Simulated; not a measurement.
# CH3BN2O: the cost of one run

The runs use an electronic-structure code, Gaussian basis; the settings change from run to run.

### Step 1. The geometry

An earlier PBE0-D4 in a triple-zeta def2 set relaxation fixed the geometry.

SMILES `NB1N=C1O`, 8 atoms, charge 0, spin multiplicity 1.

Atoms are counted from 1 here; the program's logs count them from 0.

Bond lengths: N1–B2 1.384 Å, N1–H6 1.005 Å, N1–H7 1.003 Å, B2–N3 1.445 Å, B2–C4 1.453 Å, N3–C4 1.292 Å, C4–O5 1.315 Å, O5–H8 0.971 Å. Angles: B2–N1–H6 122.3°, B2–N1–H7 123.0°, H6–N1–H7 114.7°, N1–B2–N3 145.5°, N1–B2–C4 161.6°, N3–B2–C4 52.9°, B2–N3–C4 63.9°, B2–C4–N3 63.2°, B2–C4–O5 164.5°, N3–C4–O5 132.4°, C4–O5–H8 107.7°.

### Step 2. B2PLYP/def2-TZVPD

This run has charge +1, multiplicity 2, atoms shaken by 0.08 Å, relativity set to scalar.

The input, in.yaml:

```yaml
crystal:
  periodic: [false, false, false]
  atoms:
    - {symbol: N, position_ang: [-0.419617, 1.712513, -0.215660]}
    - {symbol: B, position_ang: [0.002214, 0.352767, -0.193682]}
    - {symbol: N, position_ang: [1.222700, -0.413392, -0.421316]}
    - {symbol: C, position_ang: [0.275075, -1.039048, 0.101920]}
    - {symbol: O, position_ang: [-0.012806, -2.224344, 0.614719]}
    - {symbol: H, position_ang: [-0.094123, 2.555009, -0.747745]}
    - {symbol: H, position_ang: [-1.425324, 1.873440, 0.203249]}
    - {symbol: H, position_ang: [0.816069, -2.773223, 0.505146]}
basis:
  gaussian: {orbitals: def2-TZVPD}
total_charge: 1
magnetization: {spin_polarized: true, initial_magnetization: 1}
hamiltonian: {xc: {name: B2PLYP}, pseudopotentials: {relativity: scalar}}
```

On the command line:

```
$ dft run in.yaml --threads 2 --pin off --events-out ev --progress --plain --max-ram 4352MiB
```

**Question.** How long does this run take on 2 threads of Arm Neoverse V1, shared host, and how much memory does it need?

About 16 s, with a peak of 0.64 GiB.
